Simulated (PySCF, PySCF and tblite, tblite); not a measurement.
# F2C=CHCOOEt (F cis to ester) (C₅H₆F₂O₂): conformers and averaged spectra, part 3 of 3

PySCF and tblite. Atoms count from 0.

## 10. Couplings, conformer 3: B3LYP/pcJ-1+6-31G*

Job settings and geometry (Å):

```
{"job": {"xc": "B3LYP", "basis": {"default": "6-31G*", "H": "pcJ-1", "F": "pcJ-1"}, "nuclei": ["H", "F", "P", "Si", "B"], "kind": "j"}, "charge": 0, "multiplicity": 1}
C      2.405356    -0.435148    -0.260388
C      1.367144     0.601725     0.121890
O      0.073296     0.068899    -0.176445
C     -0.967151     0.849226     0.098416
O     -0.885533     1.952590     0.573899
C     -2.262195     0.215734    -0.243984
C     -2.414858    -0.991217    -0.766217
F     -1.473143    -1.852754    -1.079609
F     -3.595741    -1.514882    -1.055616
H      2.333996    -0.662358    -1.320302
H      3.398727    -0.054289    -0.042615
H      2.242782    -1.351095     0.300653
H      1.411117     0.840782     1.190285
H      1.501745     1.532807    -0.439826
H     -3.139956     0.807970    -0.041429
```

Log:

```text
coarse grid: 13496 points
cycle   1  E = -544.0426463856  dE =  1.569e+00  |g| = 1.171e+00  |ddm| = 3.643e+00
cycle   2  E = -543.3041148917  dE =  7.385e-01  |g| = 2.220e+00  |ddm| = 2.767e+00
cycle   3  E = -544.2680042802  dE = -9.639e-01  |g| = 4.449e-01  |ddm| = 2.218e+00
cycle   4  E = -544.3046332982  dE = -3.663e-02  |g| = 1.378e-01  |ddm| = 4.405e-01
cycle   5  E = -544.3077418621  dE = -3.109e-03  |g| = 4.149e-02  |ddm| = 1.082e-01
cycle   6  E = -544.3081111324  dE = -3.693e-04  |g| = 8.981e-03  |ddm| = 3.732e-02
cycle   7  E = -544.3081262484  dE = -1.512e-05  |g| = 3.017e-03  |ddm| = 7.810e-03
cycle   8  E = -544.3081278766  dE = -1.628e-06  |g| = 9.179e-04  |ddm| = 2.609e-03
final grid: 133896 points
cycle   9  E = -544.2674419468  dE = -9.728e-05  |g| = 7.997e-03  |ddm| = 2.150e-02
cycle  10  E = -544.2674269950  dE =  1.495e-05  |g| = 1.205e-02  |ddm| = 1.367e-02
cycle  11  E = -544.2674543783  dE = -2.738e-05  |g| = 2.050e-03  |ddm| = 9.011e-03
cycle  12  E = -544.2674551366  dE = -7.583e-07  |g| = 5.275e-04  |ddm| = 1.770e-03
cycle  13  E = -544.2674551770  dE = -4.036e-08  |g| = 2.346e-04  |ddm| = 5.155e-04
cycle  14  E = -544.2674551872  dE = -1.026e-08  |g| = 5.251e-05  |ddm| = 2.022e-04
cycle  15  E = -544.2674551878  dE = -6.335e-10  |g| = 1.207e-05  |ddm| = 5.226e-05
converged SCF energy = -544.2674551878

Indirect spin-spin couplings (Hz)
  i      j    bonds     total        FC       PSO       DSO        SD
  7 F    8 F    2   -120.857     1.024  -141.806    -0.808    20.734
  7 F   10 H    7     -0.303    -0.048     0.302    -0.564     0.008
  7 F   12 H    6      0.352     0.738     0.367    -0.695    -0.058
  7 F   13 H    6      0.352     0.738     0.366    -0.694    -0.058
  7 F   14 H    3     19.694    25.512    -3.859    -2.268     0.309
  8 F   14 H    3      0.820     4.753    -2.687    -0.063    -1.183
  9 H   10 H    2    -14.367   -13.810     2.192    -2.749         -
  9 H   11 H    2    -13.276   -12.797     2.058    -2.537         -
  9 H   12 H    3     14.800    15.736     1.847    -2.783         -
  9 H   13 H    3      4.996     5.082     0.273    -0.359         -
  9 H   14 H    6     -0.307     0.004     0.631    -0.942         -
 10 H   11 H    2    -14.374   -13.818     2.192    -2.748         -
 10 H   12 H    3      2.268     2.350     0.338    -0.421         -
 10 H   13 H    3      2.253     2.337     0.340    -0.424         -
 10 H   14 H    6     -0.168     0.157     0.710    -1.035         -
 11 H   12 H    3      4.982     5.069     0.274    -0.360         -
 11 H   13 H    3     14.797    15.732     1.848    -2.783         -
 11 H   14 H    6     -0.307     0.004     0.631    -0.942         -
 12 H   13 H    2    -12.468   -12.205     1.504    -1.767         -
 12 H   14 H    5     -0.396    -0.029     0.725    -1.092         -
 13 H   14 H    5     -0.395    -0.028     0.724    -1.091         -
```

Run time: 38 s. Hardware: 1 thread of Arm Neoverse V2, shared host; peak memory 0.93 GiB.

This run: HOMO -7.69 eV, LUMO -1.14 eV; dipole 1.39 D.

## 11. Couplings, conformer 4: B3LYP/pcJ-1+6-31G*

Job settings and geometry (Å):

```
{"job": {"xc": "B3LYP", "basis": {"default": "6-31G*", "H": "pcJ-1", "F": "pcJ-1"}, "nuclei": ["H", "F", "P", "Si", "B"], "kind": "j"}, "charge": 0, "multiplicity": 1}
C     -2.638470    -0.226453     1.046148
C     -1.546018     0.414025     0.211944
O     -0.296095    -0.185411     0.565860
C      0.778451     0.270264    -0.080972
O      0.751103     1.131697    -0.919367
C      1.986555    -0.442920     0.391946
C      3.203168    -0.200679    -0.073435
F      3.539821     0.671511    -0.991824
F      4.285169    -0.836629     0.347510
H     -2.444593    -0.068759     2.103501
H     -3.596713     0.215927     0.790708
H     -2.678269    -1.295349     0.855569
H     -1.717605     0.261317    -0.859323
H     -1.482156     1.492505     0.394087
H      1.851237    -1.193056     1.152661
```

Log:

```text
coarse grid: 13496 points
cycle   1  E = -544.0452997168  dE =  1.567e+00  |g| = 1.168e+00  |ddm| = 3.634e+00
cycle   2  E = -543.4186734478  dE =  6.266e-01  |g| = 2.117e+00  |ddm| = 2.521e+00
cycle   3  E = -544.2798764454  dE = -8.612e-01  |g| = 3.800e-01  |ddm| = 1.906e+00
cycle   4  E = -544.3051713031  dE = -2.529e-02  |g| = 1.369e-01  |ddm| = 3.784e-01
cycle   5  E = -544.3084560195  dE = -3.285e-03  |g| = 3.946e-02  |ddm| = 1.183e-01
cycle   6  E = -544.3087994204  dE = -3.434e-04  |g| = 9.512e-03  |ddm| = 3.816e-02
cycle   7  E = -544.3088154032  dE = -1.598e-05  |g| = 4.172e-03  |ddm| = 1.016e-02
cycle   8  E = -544.3088194263  dE = -4.023e-06  |g| = 9.293e-04  |ddm| = 3.718e-03
final grid: 133896 points
cycle   9  E = -544.2681463892  dE = -9.674e-05  |g| = 7.886e-03  |ddm| = 2.019e-02
cycle  10  E = -544.2681313621  dE =  1.503e-05  |g| = 1.186e-02  |ddm| = 1.344e-02
cycle  11  E = -544.2681586294  dE = -2.727e-05  |g| = 2.048e-03  |ddm| = 8.912e-03
cycle  12  E = -544.2681594167  dE = -7.873e-07  |g| = 5.146e-04  |ddm| = 1.761e-03
cycle  13  E = -544.2681594544  dE = -3.779e-08  |g| = 2.382e-04  |ddm| = 4.868e-04
cycle  14  E = -544.2681594651  dE = -1.067e-08  |g| = 4.368e-05  |ddm| = 1.960e-04
cycle  15  E = -544.2681594655  dE = -4.227e-10  |g| = 9.766e-06  |ddm| = 4.301e-05
converged SCF energy = -544.2681594655

Indirect spin-spin couplings (Hz)
  i      j    bonds     total        FC       PSO       DSO        SD
  7 F    8 F    2   -132.718    -4.968  -147.088    -0.886    20.224
  7 F    9 H    7     -0.226    -0.001     0.348    -0.534    -0.039
  7 F   10 H    7     -0.279    -0.044     0.373    -0.581    -0.027
  7 F   11 H    7     -0.226    -0.001     0.348    -0.535    -0.039
  7 F   14 H    3     18.110    24.108    -4.015    -2.286     0.303
  8 F   12 H    6      0.155     0.295     0.664    -0.753    -0.052
  8 F   13 H    6      0.153     0.293     0.665    -0.754    -0.052
  8 F   14 H    3      1.540     5.585    -2.799    -0.068    -1.178
  9 H   10 H    2    -14.468   -13.906     2.225    -2.787         -
  9 H   11 H    2    -13.075   -12.573     2.133    -2.635         -
  9 H   12 H    3     14.795    15.738     1.881    -2.824         -
  9 H   13 H    3      4.969     5.064     0.310    -0.405         -
 10 H   11 H    2    -14.472   -13.910     2.225    -2.787         -
 10 H   12 H    3      2.301     2.385     0.351    -0.436         -
 10 H   13 H    3      2.291     2.376     0.352    -0.437         -
 10 H   14 H    6     -0.261    -0.026     0.559    -0.794         -
 11 H   12 H    3      4.956     5.051     0.311    -0.407         -
 11 H   13 H    3     14.796    15.738     1.881    -2.824         -
 12 H   13 H    2    -12.657   -12.394     1.521    -1.784         -
 12 H   14 H    5     -0.263     0.081     0.739    -1.083         -
 13 H   14 H    5     -0.264     0.080     0.739    -1.084         -
```

Run time: 38 s. Hardware: 1 thread of Arm Neoverse V2, shared host; peak memory 0.93 GiB.

Key values: HOMO -7.61 eV, LUMO -1.12 eV; dipole 2.59 D.

## 12. Averages: properties at PBE0/pcSseg-1

Job settings and geometry (Å):

```
{"job": {"study": "conf", "smiles": "CCOC(=O)C=C(F)F", "search": {"seed": 9222, "n_embed": 150, "ff_keep": 22, "window": 3.0, "nmax": 10, "temps": [180, 230, 298.15, 330, 400], "t_ref": 298.15, "order": 0.002}, "level": {"nmr": {"xc": "PBE0", "basis": "pcSseg-1"}, "j": {"xc": "B3LYP", "basis": {"default": "6-31G*", "H": "pcJ-1", "F": "pcJ-1"}, "nuclei": ["H", "F", "P", "Si", "B"]}}, "kind": "conf"}, "charge": 0, "multiplicity": 1}
C     -2.255504     0.328676     0.845922
C     -1.707002    -0.286628    -0.433190
O     -0.376111    -0.775615    -0.247998
C      0.616819     0.110030    -0.370296
O      0.472212     1.271423    -0.643498
C      1.911726    -0.567665    -0.130357
C      3.081648     0.050501    -0.195358
F      3.295176     1.314158    -0.470054
F      4.239158    -0.554994     0.018510
H     -3.286202     0.632540     0.688902
H     -2.217636    -0.393080     1.658167
H     -1.669323     1.202259     1.119969
H     -2.288870    -1.160769    -0.731707
H     -1.702951     0.454640    -1.238722
H      1.882447    -1.617488     0.107797
```

Log:

```text
conformer  sym    E(xTB)   E(DFT)   G(298.15 K)  weight  dipole/D
    1     C1      0.000    0.428    0.406   0.1687    1.458
    2     C1      0.146    0.000    0.000   0.3347    2.367
    3     Cs      0.452    0.500    0.363   0.1812    1.634
    4     Cs      0.679    0.136    0.035   0.3154    2.551

mean shielding (ppm) by class
class atoms           180 K      230 K   298.15 K      330 K      400 K
  0 C  0             170.66    170.662    170.664    170.665    170.666
  1 C  1            123.161    123.156    123.152    123.151     123.15
  2 O  2            117.282    117.673    118.017    118.132    118.324
  3 C  3             18.538     18.549     18.558     18.562     18.567
  4 O  4            -89.709    -90.756    -91.675    -91.981    -92.486
  5 C  5            103.993    103.931    103.876    103.857    103.827
  6 C  6             10.817     10.796     10.778     10.772     10.762
  7 F  7            229.616    229.495    229.388    229.352    229.293
  8 F  8            235.397     235.53    235.648    235.687    235.752
  9 H  9,10,11        30.36     30.358     30.356     30.355     30.354
 10 H  12,13         27.342     27.341      27.34      27.34     27.339
 11 H  14            26.717      26.72     26.723     26.724     26.725
```

The search (ETKDG and KDG, MMFF94s, GFN2-xTB) embedded 150 structures, kept 4 distinct ones after the force field and 4 after xTB; 4 were carried on (window 3.0 kcal/mol at the search's own energies). Energies: PBE0/pcSseg-1 with D3(BJ).

Conformer by conformer (298 K):

| no. | group | mirror pair | ΔE xTB | ΔE DFT | ΔG | weight (%) | μ (D) | C0–C1–O2–C3 (°) | C1–O2–C3–O4 (°) | O2–C3–C5–C6 (°) | A, B, C (GHz) |
| --- | --- | --- | --- | --- | --- | --- | --- | --- | --- | --- | --- |
| 1 | C1 | yes | 0.00 | 0.43 | 0.41 | 16.9 | 1.46 | 83 | 2 | 3 | 3.34, 0.90, 0.76 |
| 2 | C1 | yes | 0.15 | 0.00 | 0.00 | 33.5 | 2.37 | -84 | -1 | 179 | 4.62, 0.73, 0.67 |
| 3 | Cs | no | 0.45 | 0.50 | 0.36 | 18.1 | 1.63 | 180 | 0 | 0 | 2.77, 0.97, 0.72 |
| 4 | Cs | no | 0.68 | 0.14 | 0.04 | 31.5 | 2.55 | -180 | 0 | 180 | 4.96, 0.69, 0.61 |

Energies in kcal/mol. ΔG holds xTB vibrations and rotation, symmetry numbers and mirror pairs.

Weights (%) by temperature:

| no. | 180 K | 230 K | 298 K | 330 K | 400 K |
| --- | --- | --- | --- | --- | --- |
| 2 | 39.2 | 36.1 | 33.5 | 32.6 | 31.1 |
| 4 | 34.6 | 33.0 | 31.5 | 31.1 | 30.2 |
| 3 | 13.9 | 16.1 | 18.1 | 18.8 | 19.9 |
| 1 | 12.4 | 14.8 | 16.9 | 17.6 | 18.8 |

How the weights hang on the way they are made:

| scheme | 2 | 4 | 3 | 1 | mean μ (D) |
| --- | --- | --- | --- | --- | --- |
| DFT free energy | 33 | 32 | 18 | 17 | 2.14 |
| DFT energy, symmetry counted | 48 | 19 | 10 | 23 | 2.12 |
| DFT energy alone | 37 | 29 | 16 | 18 | 2.14 |
| xTB energy, symmetry counted | 36 | 7 | 11 | 46 | 1.88 |
| xTB free energy | 28 | 14 | 21 | 37 | 1.90 |
| lowest conformer only | 100 | 0 | 0 | 0 | 2.37 |
| equal weights | 25 | 25 | 25 | 25 | 2.00 |
| conformers found from three starts alone | 51 | 49 | 0 | 0 | 2.46 |

Shifts against references run at the same level (19F CFCl3 170.9, 1H TMS 31.72, 13C TMS 186.9, 17O H2O 336.1 ppm of shielding), by class of atoms, at 298 K:

| atoms | environment | no. 2 | no. 4 | no. 3 | average |
| --- | --- | --- | --- | --- | --- |
| C6 | β carbon of a C=C–C=O unit | 176.0 | 176.0 | 176.5 | 176.1 |
| C3 | ester carbonyl carbon | 168.4 | 168.5 | 168.2 | 168.4 |
| C5 | α carbon of a C=C–C=O unit | 82.7 | 82.4 | 83.8 | 83.0 |
| C1 | sp3 CH2 bonded to O | 63.2 | 64.4 | 64.4 | 63.8 |
| C0 | methyl carbon | 16.6 | 15.9 | 15.9 | 16.3 |
| H14 | hydrogen on an α carbon of a C=C–C=O unit | 5.02 | 5.02 | 4.95 | 4.99 |
| H12, H13 | hydrogen on an sp3 CH2 bonded to O | 4.47 | 4.25 | 4.29 | 4.38 |
| H9, H10, H11 | hydrogen on a methyl carbon | 1.31 | 1.38 | 1.43 | 1.36 |
| O4 | ester carbonyl oxygen | 415.0 | 425.8 | 446.8 | 427.8 |
| O2 | ester alkoxy oxygen | 220.4 | 221.7 | 213.0 | 218.1 |
| F7 | vinylic fluorine | -59.3 | -59.4 | -57.0 | -58.4 |
| F8 | vinylic fluorine | -63.6 | -63.8 | -66.5 | -64.7 |

Couplings (Hz, B3LYP/pcJ-1+6-31G*; one pair named for each class), from conformers that hold 100 % of the weight:

| pair | bonds | no. 2 | no. 4 | no. 3 | average |
| --- | --- | --- | --- | --- | --- |
| F7–F8 | 2 | -132.8 | -132.7 | -120.9 | -128.7 |
| H9–H10 | 2 | -14.0 | -14.0 | -14.0 | -14.0 |
| H12–H13 | 2 | -11.0 | -12.7 | -12.5 | -11.8 |
| F7–H14 | 3 | 18.2 | 18.1 | 19.7 | 18.7 |
| H9–H12 | 3 | 7.0 | 7.3 | 7.3 | 7.2 |
| F8–H14 | 3 | 1.6 | 1.5 | 0.8 | 1.3 |

Effective distances for nuclear Overhauser effects, ⟨r⁻⁶⟩^(−1/6) over all pairs of two classes (Å): H9···H12 2.61.

## 13. Results

This closing draws on all 3 parts.

| quantity | value |
| --- | --- |
| conformers | 4; the first in weight is no. 2 (C1), 33 % at 298 K |
| root-mean-square dipole | 2.18 D |
| averaged 13C shifts (PBE0/pcSseg-1) | 176.1, 168.4, 83.0, 63.8, 16.3 ppm |
| averaged 1H shifts (PBE0/pcSseg-1) | 4.99, 4.38, 1.36 ppm |
| averaged 19F shifts (PBE0/pcSseg-1) | -58.4, -64.7 ppm |

In words: Conformer 2 leads with 33 % at 298 K, and its share goes from 39 % at 180 K to 31 % at 400 K. xTB puts no. 1 lowest, DFT no. 2. Among conformers over 5 %, H12, H13 differ by 0.27 ppm, while the average moves by 0.00 ppm from 180 to 400 K.
